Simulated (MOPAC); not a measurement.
# C3H9B2N (SMILES BN(B)CC=C) at PM6

Aim: the electrostatic solvation energy at fixed shape (COSMO, hexane) of C3H9B2N at PM6, from 2 runs. 

The calculation is run with MOPAC 23.2.5.

6 further runs of the same task are left out: 6 set aside as unsound or not needed.

## Step 1: The molecule

C3H9B2N has 15 atoms, charge 0, and is taken as a singlet. SMILES: `BN(B)CC=C`. The shape is that of a PBE0-D4/def2-TZVP optimisation. This is one conformer, not always the lowest.

Bond lengths: B1–N2 1.420 Å, N2–B3 1.419 Å, N2–C4 1.458 Å, C4–C5 1.495 Å, C5–C6 1.324 Å, B1–H7 1.197 Å, B1–H8 1.193 Å, B3–H9 1.193 Å, B3–H10 1.198 Å, C4–H11 1.095 Å, C4–H12 1.095 Å, C5–H13 1.088 Å, C6–H14 1.084 Å, C6–H15 1.083 Å. Some angles: B1–N2–B3 121.4°, B1–N2–C4 119.3°, B3–N2–C4 119.3°, N2–C4–C5 113.9°, C4–C5–C6 126.3°, N2–B1–H7 119.1°, N2–B1–H8 118.9°, N2–B3–H9 118.9°, N2–B3–H10 119.1°, N2–C4–H11 109.2°.

## Step 2: Energy and gradient at PM6

The input, calc.mop:

```
PM6 1SCF BONDS GRADIENTS DISP AUX(PRECISION=6) THREADS=1
C3H9B2N, PM6

B     -0.663900 1     1.116100 1     1.385300 1
N     -0.352900 1    -0.144800 1     0.812200 1
B      0.463900 1    -1.084900 1     1.493200 1
C     -0.869100 1    -0.473800 1    -0.511600 1
C      0.030500 1    -0.064200 1    -1.632600 1
C      1.203200 1     0.540500 1    -1.517000 1
H     -1.388500 1     1.862600 1     0.792500 1
H     -0.203500 1     1.395700 1     2.449600 1
H      0.917200 1    -0.791900 1     2.556800 1
H      0.668500 1    -2.151800 1     0.989300 1
H     -1.041300 1    -1.553600 1    -0.573000 1
H     -1.844600 1     0.005200 1    -0.647400 1
H     -0.350700 1    -0.304100 1    -2.622800 1
H      1.624200 1     0.799000 1    -0.552100 1
H      1.785300 1     0.798900 1    -2.393000 1
```

The run is started by

```console
mopac calc.mop
```

calc.out, shortened:

```text
MOPAC v23.2.5
PM6 CALCULATION RESULTS
[...]
           Empirical Formula: C3 H9 N B2  =    15 atoms
      MOLECULAR POINT GROUP   :   Cs
[...]
     SCF FIELD WAS ACHIEVED
[...]
     *    WARNING - An energy term is incorrect or missing!
     *    FINAL HEAT OF FORMATION     =     -5.58731 KCAL/MOL
     *    SUM OF CONTRIBUTIONS TO HoF =     -5.61730 KCAL/MOL
     *                     DIFFERENCE =      0.02999 KCAL/MOL
          TOTAL ENERGY            =       -780.30895 EV
          ELECTRONIC ENERGY       =      -3356.00149 EV
          CORE-CORE REPULSION     =       2575.69254 EV
          COSMO AREA              =        141.15 SQUARE ANGSTROMS
          COSMO VOLUME            =        135.92 CUBIC ANGSTROMS
          GRADIENT NORM           =         45.11241          =       11.64797 PER ATOM
          IONIZATION POTENTIAL    =         10.444319 EV
          HOMO LUMO ENERGIES (EV) =        -10.444 -0.219
          NO. OF FILLED LEVELS    =         16
          MOLECULAR WEIGHT        =         80.7308         POINT GROUP:  Cs
[...]
                             CARTESIAN COORDINATES
   1    B       -0.663900000     1.116100000     1.385300000
   2    N       -0.352900000    -0.144800000     0.812200000
   3    B        0.463900000    -1.084900000     1.493200000
   4    C       -0.869100000    -0.473800000    -0.511600000
   5    C        0.030500000    -0.064200000    -1.632600000
   6    C        1.203200000     0.540500000    -1.517000000
   7    H       -1.388500000     1.862600000     0.792500000
   8    H       -0.203500000     1.395700000     2.449600000
   9    H        0.917200000    -0.791900000     2.556800000
  10    H        0.668500000    -2.151800000     0.989300000
  11    H       -1.041300000    -1.553600000    -0.573000000
  12    H       -1.844600000     0.005200000    -0.647400000
  13    H       -0.350700000    -0.304100000    -2.622800000
[...]
              NET ATOMIC CHARGES AND DIPOLE CONTRIBUTIONS
  ATOM NO.   TYPE          CHARGE      No. of ELECS.   s-Pop       p-Pop
    1          B          -0.097217        3.0972     1.12746     1.96976
    2          N          -0.187665        5.1877     1.46568     3.72199
    3          B          -0.097414        3.0974     1.12744     1.96998
    4          C          -0.168556        4.1686     1.08154     3.08701
    5          C          -0.130306        4.1303     1.10928     3.02102
    6          C          -0.330317        4.3303     1.11980     3.21052
    7          H           0.056298        0.9437     0.94370
    8          H           0.069066        0.9309     0.93093
    9          H           0.069097        0.9309     0.93090
   10          H           0.056289        0.9437     0.94371
   11          H           0.154452        0.8455     0.84555
   12          H           0.154396        0.8456     0.84560
[...]
 DIPOLE           X         Y         Z       TOTAL
 POINT-CHG.    -0.586    -0.346    -0.932     1.154
 HYBRID        -0.179    -0.115    -0.472     0.518
 SUM           -0.765    -0.461    -1.404     1.664
[...]
 * JOB ENDED NORMALLY *
[...]
```

Wall time 0.04 s (1 thread of Arm Neoverse N1, shared host).

## Step 3: A single-point energy at PM6 (COSMO hexane)

The input, mol.mop:

```
PM6 PRECISE 1SCF EPS=1.88 BONDS AUX(PRECISION=9) THREADS=1
C3H9B2N

B     -0.663900 +1     1.116100 +1     1.385300 +1
N     -0.352900 +1    -0.144800 +1     0.812200 +1
B      0.463900 +1    -1.084900 +1     1.493200 +1
C     -0.869100 +1    -0.473800 +1    -0.511600 +1
C      0.030500 +1    -0.064200 +1    -1.632600 +1
C      1.203200 +1     0.540500 +1    -1.517000 +1
H     -1.388500 +1     1.862600 +1     0.792500 +1
H     -0.203500 +1     1.395700 +1     2.449600 +1
H      0.917200 +1    -0.791900 +1     2.556800 +1
H      0.668500 +1    -2.151800 +1     0.989300 +1
H     -1.041300 +1    -1.553600 +1    -0.573000 +1
H     -1.844600 +1     0.005200 +1    -0.647400 +1
H     -0.350700 +1    -0.304100 +1    -2.622800 +1
H      1.624200 +1     0.799000 +1    -0.552100 +1
H      1.785300 +1     0.798900 +1    -2.393000 +1
```

The run is started by

```console
mopac mol.mop
```

mol.out, shortened:

```text
MOPAC v23.2.5
PM6 CALCULATION RESULTS
[...]
           Empirical Formula: C3 H9 N B2  =    15 atoms
      MOLECULAR POINT GROUP   :   Cs
[...]
     SCF FIELD WAS ACHIEVED
[...]
          FINAL HEAT OF FORMATION =         -6.20952 KCAL/MOL =     -25.98063 KJ/MOL
          VAN DER WAALS AREA      =        141.15 SQUARE ANGSTROMS
          DIELECTRIC ENERGY       =         -0.02818 EV
          COSMO AREA              =        141.15 SQUARE ANGSTROMS
          COSMO VOLUME            =        135.92 CUBIC ANGSTROMS
          IONIZATION POTENTIAL    =         10.428880 EV
          HOMO LUMO ENERGIES (EV) =        -10.429 -0.270
          NO. OF FILLED LEVELS    =         16
          MOLECULAR WEIGHT        =         80.7308         POINT GROUP:  Cs
[...]
              NET ATOMIC CHARGES AND DIPOLE CONTRIBUTIONS
  ATOM NO.   TYPE          CHARGE      No. of ELECS.   s-Pop       p-Pop
    1          B          -0.099391        3.0994     1.12698     1.97241
    2          N          -0.183450        5.1835     1.46501     3.71844
    3          B          -0.099637        3.0996     1.12695     1.97269
    4          C          -0.174132        4.1741     1.08244     3.09169
    5          C          -0.126709        4.1267     1.11029     3.01642
    6          C          -0.342827        4.3428     1.12052     3.22231
    7          H           0.056035        0.9440     0.94396
    8          H           0.066978        0.9330     0.93302
    9          H           0.067029        0.9330     0.93297
   10          H           0.055937        0.9441     0.94406
   11          H           0.160128        0.8399     0.83987
   12          H           0.159706        0.8403     0.84029
[...]
 DIPOLE           X         Y         Z       TOTAL
 POINT-CHG.    -0.690    -0.405    -1.044     1.315
 HYBRID        -0.170    -0.109    -0.449     0.492
 SUM           -0.860    -0.514    -1.493     1.798
[...]
 * JOB ENDED NORMALLY *
[...]
```

Wall time 0.04 s (1 thread of Arm Neoverse N1, shared host).

## Step 4: What came out

Level: PM6.

```
                                            quantity          value
                             gas phase: total energy   -28.67582 Eh
                            gas phase: dipole moment         1.66 D
                              gas phase: HOMO energy      -10.44 eV
                              gas phase: LUMO energy       -0.22 eV
                            gas phase: HOMO–LUMO gap       10.23 eV
gas phase: heat of formation at this unrelaxed shape  -5.6 kcal/mol
                 gas phase: largest force on an atom     1.005 eV/Å
                        COSMO, hexane: dipole moment         1.80 D
                          COSMO, hexane: HOMO energy      -10.43 eV
                          COSMO, hexane: LUMO energy       -0.27 eV
                        COSMO, hexane: HOMO–LUMO gap       10.16 eV
                    COSMO, hexane: heat of formation  -6.2 kcal/mol
    energy change from gas to solvent at fixed shape      -0.027 eV
```

The solvent model (COSMO, hexane) lowers the energy by 0.03 eV (−2.6 kJ/mol) at the same shape. It holds the electrostatic part alone, without cavity or dispersion terms. The largest force (gas phase) is 1.01 eV/Å: the shape isn't a stationary point for this species at this level.
